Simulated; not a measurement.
# AgP3: a trial structure relaxed, part 2 of 2

Aim: relax AgP3 from this start, TiAl3 (D0_22) type (I4/mmm, No. 139), and see where it ends.

DFT PBE, scalar-relativistic, plane waves, PAW. Earlier steps stand in the parts before.

## (4) The relaxation

File input.yaml:

```yaml
crystal:
  lattice:
    - [-1.7922187017, 1.7922187017, 5.3183585418]
    - [1.7922187017, -1.7922187017, 5.3183585418]
    - [1.7922187017, 1.7922187017, -5.3183585418]
  atoms:
    - { symbol: Ag, position: [0.0, 0.0, 0.0] }
    - { symbol: P, position: [0.5, 0.5, 0.0] }
    - { symbol: P, position: [0.25, 0.75, 0.5] }
    - { symbol: P, position: [0.75, 0.25, 0.5] }
basis:
  ecutwfc: 420
kpoints:
  mp_grid: { grid: [18, 18, 18] }
hamiltonian:
  xc: pbe
scf:
  occupations: { method: gaussian, width: 0.1 }
output:
  forces: true
  stress: true
  eigenvalues: true
relax:
  adjacent_minimum: "off"
  f_tol: 0.01
  max_steps: 80
  cell: { stress_tol: 0.05 }
```

Started as:

```console
$ dft run input.yaml --threads 1 --pin off --max-ram 2560MiB --backend cpu --events-out ev --progress --plain --runs-dir out
```

Log:

```text
Warning: RAYON_NUM_THREADS=1 ignored (pool sized by the plan → 1); use --threads N
basis.fft_grid_basis auto: the FFT boxes are laid along the combinations [[1, 0, 1], [0, 1, 1], [0, 0, 1]] of the cell's own vectors, 3.584, 3.584 and 5.891 Å long. The dense box has 24×24×40 points. Along the cell's own vectors, as sized, it would have 40×40×40, 2.78 times as many. Of the 16 symmetry operations that the crystal satisfies within crystal.symmetry.tolerance (time reversal apart; of a slab, those that keep its plane) the dense box along the cell's own vectors carries 16, and the one as laid loses 12 of those. basis.fft_grid_basis: typed keeps the cell's own vectors: state it where this run's energies or levels are differenced outside the engine with another run's, or held beside a run that keeps those vectors.
Engine: dft, aarch64-unknown-linux-gnu
Pseudopotentials: kind: paw
Pseudopotential: Ag, paw, valence charge 19, recommended cutoff 420 eV (normal), Ag.paw
Pseudopotential: P, paw, valence charge 5, recommended cutoff 420 eV (normal), P.paw
Functional definition: PBE
  parameter kappa = 0.804
  parameter beta = 0.06672455060314922
  exchange = pbe_x(kappa = kappa, mu = beta*pi^2/3)
  correlation = pbe_c(beta = beta)
Crystal: 4 atoms, lattice volume = 68.331 Å³
Basis set: ecut = 420 eV, 1313 PW (Γ), FFT grids on a1+a3, a2+a3, a3, exchange–correlation on 48×48×80 points (8 copies of the dense FFT grid, shifted against one another)
Bands: 21, of which v1, the nominal top of the filled ones, is band 17 counted from 1 (16 counted from 0)
Symmetry: 16 space group operations
Space group: I4/mmm (ITA 139), of the structure as read, at distance tolerance 4.1e-5 Å
k-points: 480 of 5832
Non-local potential: Ag, projectors of the file, l = 0: 3, l = 1: 2, l = 2: 2, l = 3: 1
Non-local potential: P, projectors of the file, l = 0: 2, l = 1: 2, l = 2: 2
PAW form: soft (Blöchl's): semilocal exchange-correlation on the pseudo side does not see the compensation charge
PAW one-centre angular grid: Ag, 590 points (default); XC on 64 Gauss nodes
PAW one-centre angular grid: P, 110 points (default); XC on 64 Gauss nodes
Initial density: superposition of atomic densities (neutral atoms: chi_scale 0, normalization atom), corrected by the library's trained network
Initial wavefunctions: pseudopotential atomic-orbital guess
Functional: x = pbe(κ = 0.804, μ = 0.2195149727645171), c = pbe(β = 0.06672455060314922)
SCF iter   1: F=—  HF=-9854.875469 eV  |F-HF|=—  |Δ(HF+E_count)|=         —  Δρ=4.94e-3  dr2=5.28e-2  ethr=1.77e-3  ⟨swp⟩=6.2  Hψ=51095  notcnv=0
preconditioner: auto → Kerker (q_TF=auto, 2.429 Å⁻¹)  [metal: Δε(μ)=0.009 eV  Ē_g=7.412 eV  σ=0.100 eV  W_gap=0.05  n_scr=12 (ndim 8)  ℏωp=22.9 eV  f_vac=0.000  D(μ)=1.83/eV (n_scr^D=10)]
SCF iter   2: F=—  HF=-9854.868262 eV  |F-HF|=—  |Δ(HF+E_count)|=   7.21e-3  Δρ=1.77e-3  dr2=7.56e-3  ethr=1.55e-4  ⟨swp⟩=1.3  Hψ=14120  notcnv=0
SCF iter   3: F=—  HF=-9854.867041 eV  |F-HF|=—  |Δ(HF+E_count)|=   1.22e-3  Δρ=5.76e-4  dr2=6.54e-4  ethr=2.22e-5  ⟨swp⟩=1.9  Hψ=10989  notcnv=0
SCF iter   4: F=—  HF=-9854.866904 eV  |F-HF|=—  |Δ(HF+E_count)|=   1.37e-4  Δρ=2.90e-4  dr2=7.89e-5  ethr=1.92e-6  ⟨swp⟩=2.3  Hψ=13695  notcnv=0
SCF iter   5: F=—  HF=-9854.866895 eV  |F-HF|=—  |Δ(HF+E_count)|=   9.63e-6  Δρ=7.35e-5  dr2=3.97e-6  ethr=2.32e-7  ⟨swp⟩=2.6  Hψ=17991  notcnv=0
SCF iter   6: F=—  HF=-9854.866894 eV  |F-HF|=—  |Δ(HF+E_count)|=   3.14e-7  Δρ=1.61e-5  dr2=2.55e-7  ethr=1.17e-8  ⟨swp⟩=2.4  Hψ=16483  notcnv=0
SCF iter   7: F=-9854.866894 eV  HF=-9854.866894 eV  |F-HF|=1.34e-9  |Δ(HF+E_count)|=   7.92e-9  Δρ=2.87e-6  dr2=5.15e-9  ethr=2.94e-10  ⟨swp⟩=7.1  Hψ=46135  notcnv=0
SCF 1 converged in 7 iterations: F = -9854.866894 eV  dr2 = 5.15e-9
relax step   1: F+E_penalty+E_count = -9854.86689450 eV  Δ(F+E_penalty+E_count) = +0.000e0 eV  max|allowed force component| = 1.561e-17 eV/Å  Δτ_max = 0.0000 Å  P = -0.372 GPa  Ω = 68.331 Å³  (7 SCF iters, dr2 threshold 1.00e-7 eV, accepted)
Crystal: 4 atoms, lattice volume = 67.861 Å³
Basis set: ecut = 420 eV, 1297 PW (Γ), FFT grids on a1+a3, a2+a3, a3, exchange–correlation on 48×48×80 points (8 copies of the dense FFT grid, shifted against one another)
Initial density: handed on by an earlier stage of this run
Initial wavefunctions: those handed on with the density
iter 1 solved again at ethr=5.19e-7 eV; its pass at ethr=3.10e-3 eV (dr2=1.76e-4 eV) is discarded
SCF iter   1: F=—  HF=-9854.867301 eV  |F-HF|=—  |Δ(HF+E_count)|=         —  Δρ=4.63e-4  dr2=2.43e-4  ethr=5.19e-7  ⟨swp⟩=3.0  Hψ=62126  notcnv=0
preconditioner: auto → Kerker (q_TF=auto, 2.431 Å⁻¹)  [metal: Δε(μ)=0.004 eV  Ē_g=7.391 eV  σ=0.100 eV  W_gap=0.02  n_scr=12 (ndim 8)  ℏωp=23.0 eV  f_vac=0.000  D(μ)=1.76/eV (n_scr^D=10)]
SCF iter   2: F=—  HF=-9854.867258 eV  |F-HF|=—  |Δ(HF+E_count)|=   4.34e-5  Δρ=1.62e-4  dr2=2.05e-5  ethr=5.19e-7  ⟨swp⟩=2.0  Hψ=14608  notcnv=0
SCF iter   3: F=—  HF=-9854.867253 eV  |F-HF|=—  |Δ(HF+E_count)|=   4.78e-6  Δρ=7.90e-5  dr2=6.04e-6  ethr=6.03e-8  ⟨swp⟩=1.7  Hψ=14759  notcnv=0
SCF iter   4: F=-9854.867252 eV  HF=-9854.867252 eV  |F-HF|=4.74e-8  |Δ(HF+E_count)|=   1.37e-6  Δρ=1.78e-5  dr2=1.72e-7  ethr=1.18e-9  ⟨swp⟩=5.2  Hψ=52767  notcnv=0
SCF 2 converged in 4 iterations: F = -9854.867252 eV  dr2 = 1.72e-7
relax step   2: F+E_penalty+E_count = -9854.86725173 eV  Δ(F+E_penalty+E_count) = -3.572e-4 eV  max|allowed force component| = 1.561e-17 eV/Å  Δτ_max = 0.0000 Å  P = +0.142 GPa  Ω = 67.861 Å³  energy of the carried Pulay correction = +1.054e-4 eV  (4 SCF iters, dr2 threshold 4.00e-7 eV, accepted)
Crystal: 4 atoms, lattice volume = 68.016 Å³
iter 1 solved again at ethr=5.17e-8 eV; its pass at ethr=3.10e-3 eV (dr2=1.76e-5 eV) is discarded
SCF iter   1: F=—  HF=-9854.867289 eV  |F-HF|=—  |Δ(HF+E_count)|=         —  Δρ=1.51e-4  dr2=2.38e-5  ethr=5.17e-8  ⟨swp⟩=3.0  Hψ=62317  notcnv=0
preconditioner: auto → Kerker (q_TF=auto, 2.431 Å⁻¹)  [metal: Δε(μ)=0.007 eV  Ē_g=7.389 eV  σ=0.100 eV  W_gap=0.04  n_scr=12 (ndim 8)  ℏωp=23.0 eV  f_vac=0.000  D(μ)=1.76/eV (n_scr^D=10)]
SCF iter   2: F=—  HF=-9854.867293 eV  |F-HF|=—  |Δ(HF+E_count)|=   3.94e-6  Δρ=4.88e-5  dr2=1.66e-6  ethr=5.17e-8  ⟨swp⟩=2.1  Hψ=14698  notcnv=0
SCF iter   3: F=—  HF=-9854.867293 eV  |F-HF|=—  |Δ(HF+E_count)|=   4.03e-7  Δρ=2.34e-5  dr2=4.60e-7  ethr=4.89e-9  ⟨swp⟩=1.8  Hψ=15393  notcnv=0
SCF iter   4: F=-9854.867293 eV  HF=-9854.867293 eV  |F-HF|=3.33e-9  |Δ(HF+E_count)|=   1.02e-7  Δρ=5.16e-6  dr2=1.32e-8  ethr=1.84e-10  ⟨swp⟩=4.7  Hψ=51644  notcnv=0
SCF 3 converged in 4 iterations: F = -9854.867293 eV  dr2 = 1.32e-8
relax step   3: F+E_penalty+E_count = -9854.86729259 eV  Δ(F+E_penalty+E_count) = -4.085e-5 eV  max|allowed force component| = 2.602e-18 eV/Å  Δτ_max = 0.0000 Å  P = -0.019 GPa  Ω = 68.016 Å³  energy of the carried Pulay correction = +7.092e-5 eV  (4 SCF iters, dr2 threshold 6.25e-8 eV, accepted)
Initial wavefunctions: pseudopotential atomic-orbital guess (no wavefunctions were taken with the density)
iter 1 solved again at ethr=9.28e-8 eV; its pass at ethr=3.10e-3 eV (dr2=3.15e-5 eV) is discarded
SCF iter   1: F=—  HF=-9854.867216 eV  |F-HF|=—  |Δ(HF+E_count)|=         —  Δρ=8.63e-6  dr2=1.52e-8  ethr=9.28e-8  ⟨swp⟩=3.9  Hψ=80499  notcnv=0
preconditioner: auto → Kerker (q_TF=auto, 2.431 Å⁻¹)  [metal: Δε(μ)=0.007 eV  Ē_g=7.387 eV  σ=0.100 eV  W_gap=0.04  n_scr=12 (ndim 8)  ℏωp=23.0 eV  f_vac=0.000  D(μ)=1.76/eV (n_scr^D=10)]
SCF iter   2: F=—  HF=-9854.867223 eV  |F-HF|=—  |Δ(HF+E_count)|=   7.57e-6  Δρ=4.83e-6  dr2=6.14e-9  ethr=4.46e-11  ⟨swp⟩=3.0  Hψ=21515  notcnv=0
SCF iter   3: F=—  HF=-9854.867223 eV  |F-HF|=—  |Δ(HF+E_count)|=   2.68e-9  Δρ=7.72e-7  dr2=4.85e-10  ethr=1.81e-11  ⟨swp⟩=2.1  Hψ=16377  notcnv=0
SCF iter   4: F=—  HF=-9854.867223 eV  |F-HF|=—  |Δ(HF+E_count)|=  2.36e-11  Δρ=3.63e-7  dr2=7.05e-11  ethr=1.43e-12  ⟨swp⟩=2.2  Hψ=15165  notcnv=0
SCF iter   5: F=-9854.867223 eV  HF=-9854.867223 eV  |F-HF|=3.64e-12  |Δ(HF+E_count)|=  3.64e-12  Δρ=1.31e-7  dr2=1.22e-11  ethr=1.00e-12  ⟨swp⟩=5.9  Hψ=43533  notcnv=0
SCF 4 converged in 5 iterations: F = -9854.867223 eV  dr2 = 1.22e-11
relax step   4: F+E_penalty+E_count = -9854.86722328 eV  Δ(F+E_penalty+E_count) = +6.930e-5 eV  max|allowed force component| = 2.602e-18 eV/Å  Δτ_max = 0.0000 Å  P = -0.020 GPa  Ω = 68.016 Å³  stress off target by 3.75e-2 GPa  SCF on the basis re-selected at this cell (its energy is not comparable with the rows above)  (5 SCF iters)
basis re-selected at this cell: Δ(F+E_penalty+E_count) = +6.930e-5 eV, ΔP = -0.001 GPa vs the last step (what re-selecting the basis moved, of the pressure what is left beyond the Pulay correction that the steps carried, after the strain that the cell walked since its last selection, with what the two solves' SCF thresholds leave and, on support functions, any second-order correction that the steps lacked; it is no measure of the basis error at this ecutwfc). This SCF's stress stands 3.75e-2 GPa from its target on what of the cell is left free (relax.cell.stress_tol is 5.00e-2 GPa) and its largest allowed force component is 2.60e-18 eV/Å (relax.f_tol is 1.00e-2 eV/Å): within both
SCF converged after 5 iterations
Free energy (F): -9854.867223 eV
Harris-Foulkes:  -9854.867223 eV  (|F-HF|=3.64e-12)
Internal energy: -9854.858441 eV  (E = F + TS)
E sigma→0 (E₀):  -9854.862832 eV
Entropy (-TS):   -0.008783 eV (-2.196 meV/atom)
Fermi energy:    10.992659 eV
--- Per-component energies (eV) ---
  E_band       = -286.991634
  E_kinetic    = 731.380166
  E_local      = -3537.756338  (includes V_loc(G=0)·N_el)
  E_nonlocal   = 181.126500
  E_hartree    = 1592.584048
  E_xc         = -366.294719
  E_vxc        = -413.532295  (∫ρ·V_xc dr)
  E_paw        = -5609.457595  (= ΣΔE_a)
  E_vpaw       = -433.377860  (= ΣTr[D̂ρ^β])
  E_aug_tail   = 0.000323  (compensation charges beyond the density's cutoff)
  E_ewald      = -2846.440825
  E_smearing   = -0.008783  (= −TS)
  E_closure    = 0.000000  (closes the sum)
  Σ components = -9854.867223   (vs F -9854.867223, Δ=0.00e0)
--- Forces (eV/Å), atoms counted from 1 ---
  atom   1  Ag    -0.00000000     0.00000000    -0.00000000
  atom   2  P      0.00000000     0.00000000    -0.00000000
  atom   3  P      0.00000000     0.00000000     0.00000000
  atom   4  P     -0.00000000     0.00000000     0.00000000
  max |Σ_I F_I| component: 3.47e-18 eV/Å
--- Stress (GPa, compression-positive) ---
       -0.037453       0.000000       0.000000
        0.000000      -0.037453      -0.000000
        0.000000       0.000000       0.015612
  P = ⅓ Tr σ = -0.0198 GPa (-0.198 kbar)
--- Band table (eV; the first three rows and the last of 480) ---
  k-point 0: bands = ["-81.3082", "-44.8399", "-44.8399", "-44.6934", "-3.2913", "0.1482", "4.7836", "5.4321", "5.6411", "5.9790", "6.0976", "6.0976", "6.9219", "7.8721", "7.8721", "9.9709", "9.9709", "12.1567", "12.7383", "13.8213", "14.9648"]
  k-point 1: bands = ["-81.3082", "-44.8401", "-44.8401", "-44.6933", "-3.2255", "0.2039", "4.7898", "5.0097", "5.4321", "5.8887", "6.1274", "6.4259", "6.8974", "7.7203", "8.2802", "9.8317", "9.8637", "12.3291", "12.7580", "14.2277", "15.0995"]
  k-point 2: bands = ["-81.3081", "-44.8406", "-44.8406", "-44.6933", "-3.0293", "0.3624", "4.1623", "4.8061", "5.4359", "5.6292", "6.1859", "6.5765", "6.8532", "7.4000", "9.2917", "9.5722", "9.5723", "12.6803", "12.7904", "13.8200", "15.2540"]
  k-point 479: bands = ["-81.3082", "-44.8399", "-44.8399", "-44.6934", "-2.8904", "-0.8992", "4.9138", "5.5599", "5.9807", "6.3109", "6.4291", "6.4291", "7.1476", "7.1476", "9.3663", "9.3816", "10.6376", "10.6376", "12.6123", "12.7214", "16.4571"]
--- Relaxed structure (3 steps of the walk, 3 accepted, 1 SCFs on fresh bases) ---
  F+E_penalty+E_count = -9854.86722328 eV   max|allowed force component| = 2.602e-18 eV/Å   (the final SCF, on the basis selected at the relaxed cell)
  cell:  # Å, volume = 68.0156 Å³
    - [-1.7905725097276284, 1.7905725097276284, 5.30352497870418]
    - [1.7905725097276284, -1.7905725097276284, 5.30352497870418]
    - [1.7905725097276284, 1.7905725097276284, -5.30352497870418]
  atoms:
    - { symbol: Ag, position: [1.0746065435877914e-34, 8.731178166650805e-35, 1.9477243602528718e-34] }
    - { symbol: P, position: [0.5, 0.5, -4.7713571526308357e-35] }
    - { symbol: P, position: [0.24999999999999997, 0.7500000000000001, 0.5000000000000001] }
    - { symbol: P, position: [0.7500000000000001, 0.24999999999999997, 0.5000000000000001] }
```

Wall time 2.6 min (1 thread of Arm Neoverse V1, shared host); peak memory 0.77 GiB.

Step by step:

| step | E - E(step 1) (eV/cell) | largest force component (eV/Å) | pressure (GPa) | volume (Å³) |
| --- | --- | --- | --- | --- |
| 1 | 0.0000 | 0.0000 | -0.37 | 68.33 |
| 2 | -0.0004 | 0.0000 | 0.14 | 67.86 |
| 3 | -0.0004 | 0.0000 | -0.02 | 68.02 |
| 4 | -0.0003 | 0.0000 | -0.02 | 68.02 |

Step 1 is the start. Step 4 repeats the geometry before it on a plane-wave basis chosen anew for that cell, so its energy need not be comparable with the rows above.

Lengths and angles in the start's conventional setting:

|  | before | after | change |
| --- | --- | --- | --- |
| a (Å) | 3.584 | 3.581 | -0.1 % |
| b (Å) | 3.584 | 3.581 | -0.1 % |
| c (Å) | 10.637 | 10.607 | -0.3 % |
| volume (Å³/atom) | 17.08 | 17.00 | -0.5 % |
| shortest distance (Å) | 2.535 | 2.532 | -0.1 % |
| space group (0.01 Å) | I4/mmm | I4/mmm | same |

Forces and stress were held to the start's 16 operations: a distortion of lower symmetry was not tested.

## (5) The same system, input altered

File input.yaml:

```yaml
crystal:
  lattice:
    - [-1.7905725097, 1.7905725097, 5.3035249787]
    - [1.7905725097, -1.7905725097, 5.3035249787]
    - [1.7905725097, 1.7905725097, -5.3035249787]
  atoms:
    - { symbol: Ag, position: [0.0, 0.0, 0.0] }
    - { symbol: P, position: [0.5, 0.5, 0.0] }
    - { symbol: P, position: [0.25, 0.75, 0.5] }
    - { symbol: P, position: [0.75, 0.25, 0.5] }
basis:
  ecutwfc: 420
kpoints:
  mp_grid: { grid: [18, 18, 18] }
hamiltonian:
  xc: pbe
scf:
  occupations: { method: gaussian, width: 0.1 }
  max_iter: 75
output:
  forces: true
  eigenvalues: true
  stress: true
total_charge: 6
```

Started as:

```console
$ dft run input.yaml --threads 1 --pin off --max-ram 2560MiB --backend cpu --events-out ev --progress --plain --runs-dir out
```

Log (excerpt; [...] marks lines left out):

```text
Warning: RAYON_NUM_THREADS=1 ignored (pool sized by the plan → 1); use --threads N
[...]
[... 4 set-up lines as earlier in the session ...]
[...]
Crystal: 4 atoms, lattice volume = 68.016 Å³
Basis set: ecut = 420 eV, 1297 PW (Γ), FFT grids on a1+a3, a2+a3, a3, exchange–correlation on 48×48×80 points (8 copies of the dense FFT grid, shifted against one another)
Bands: 18, of which v1, the nominal top of the filled ones, is band 14 counted from 1 (13 counted from 0)
[... 2 set-up lines as earlier in the session ...]
k-points: 480 of 5832
[...]
SCF converged after 12 iterations
Free energy (F): -9913.313039 eV
[...]
E sigma→0 (E₀):  -9913.308252 eV
Entropy (-TS):   -0.009575 eV (-2.394 meV/atom)
Fermi energy:    8.378323 eV
[...]
--- Forces (eV/Å), atoms counted from 1 ---
  atom   1  Ag    -0.00000000     0.00000000     0.00000000
  atom   2  P      0.00000000     0.00000000     0.00000000
  atom   3  P      0.00000000    -0.00000000     0.00000000
  atom   4  P     -0.00000000    -0.00000000     0.00000000
[...]
--- Stress (GPa, compression-positive) ---
       10.779414       0.000000       0.000000
        0.000000      10.779414       0.000000
       -0.000000      -0.000000       5.078877
  P = ⅓ Tr σ = 8.8792 GPa (88.792 kbar)
--- Band table (eV; the first three rows and the last of 480) ---
  k-point 0: bands = ["-81.8440", "-45.4062", "-45.4062", "-45.0640", "-2.7680", "0.2739", "5.6595", "5.7318", "5.8959", "5.9424", "6.4319", "6.4319", "7.1392", "8.1323", "8.1323", "10.2922", "10.2922", "12.7825"]
[...]
```

It took 63 s on 1 thread of Arm Neoverse V1, shared host; peak memory 0.68 GiB.

## (6) A look at that input

The run converged and reported no error. Convergence says nothing about whether the input makes sense.

Look at the input: total_charge is 6. The net charge is not the one intended, so the run treats another number of electrons.

The way back: delete total_charge (the default then holds).

| run | ending | energy change | pressure (GPa) | gap (eV) | force (eV/Å) | cycles | time |
| --- | --- | --- | --- | --- | --- | --- | --- |
| step 4 | converged | - | 0.0 | 0.00 | 0.00 | - | 2.6 min |
| altered | converged | not comparable | 8.9 | 0.00 | 0.00 | 12 | 63 s |

Total energies don't compare across a change of charge; the pressure goes from 0.0 to 8.9 GPa. A charged periodic cell is neutralised by a uniform background, so its energy and pressure also depend on the cell's size.

## (7) Results

The summary covers parts 1 to 2. Changes of volume or cell count from the first structure of part 1.

Formation energies count from the elements, computed with the same settings in runs not shown here.

| quantity | value |
| --- | --- |
| cell (conventional) | a = 3.581 Å, b = 3.581 Å, c = 10.607 Å, α = 90.00°, β = 90.00°, γ = 90.00° |
| space group | I4/mmm (No. 139) |
| volume | 17.00 Å³/atom |
| gap on the mesh | none (metal) |
| formation energy from the elements | +0.678 eV/atom |

What this shows: The space group stayed I4/mmm, and from the first guess the volume went from 17.89 to 17.00 Å³/atom. The formation energy of +0.68 eV/atom is positive, so the elements lie lower than this structure; another structure of the compound can lie lower.
